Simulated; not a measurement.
# Li3Sb: the cost of one run

Computed with an electronic-structure code (DFT PBE, scalar-relativistic, plane waves, PAW, unless a step's input says otherwise).

11 further runs of the same task are left out: 2 that didn't finish, 9 set aside as unsound or not needed.

## Step 1: The structure to begin with

Symmetry: Fm-3m, No. 225, cubic system. The conventional cell has a = 6.573 Å, b = 6.573 Å, c = 6.573 Å, α = 90.00°, β = 90.00°, γ = 90.00°. Li (site symmetry -43m) is surrounded by 4 Li at 2.85 Å and 4 Sb at 2.85 Å. Li (site symmetry m-3m) is surrounded by 8 Li at 2.85 Å. Sb (site symmetry m-3m) is surrounded by 8 Li at 2.85 Å.

Structure file:

```
Li Sb
1.0
     0.00000    3.28650    3.28650
     3.28650    0.00000    3.28650
     3.28650    3.28650    0.00000
Li Sb
3 1
Direct
  0.25000 0.25000 0.25000
  0.75000 0.75000 0.75000
  0.50000 0.50000 0.50000
  0.00000 0.00000 0.00000
```

The structure comes from the Crystallography Open Database.

(A quick probe on a coarse mesh, which set the mesh and smearing, is not shown.)

## Step 3: Full relaxation

input.yaml

```yaml
crystal:
  lattice:
    - [0.0, 3.2865, 3.2865]
    - [3.2865, 0.0, 3.2865]
    - [3.2865, 3.2865, 0.0]
  atoms:
    - { symbol: Li, position: [0.25, 0.25, 0.25] }
    - { symbol: Li, position: [0.75, 0.75, 0.75] }
    - { symbol: Li, position: [0.5, 0.5, 0.5] }
    - { symbol: Sb, position: [0.0, 0.0, 0.0] }
basis:
  ecutwfc: 420
kpoints:
  mp_grid: { grid: [6, 6, 6] }
hamiltonian:
  xc: pbe
scf:
  occupations: { method: gaussian, width: 0.02 }
output:
  forces: true
  stress: true
  eigenvalues: true
relax:
  adjacent_minimum: "off"
  f_tol: 0.02
  max_steps: 70
  cell: { stress_tol: 0.1 }
```

The run is started by

```sh
dft run input.yaml --threads 2 --pin off --max-ram 5120MiB --backend cpu --events-out ev --progress --plain --runs-dir out
```

**Question.** How long does this run take on 2 threads of Arm Neoverse V2, shared host, and how much memory does it need?

About 2 s, with a peak of 0.32 GiB.
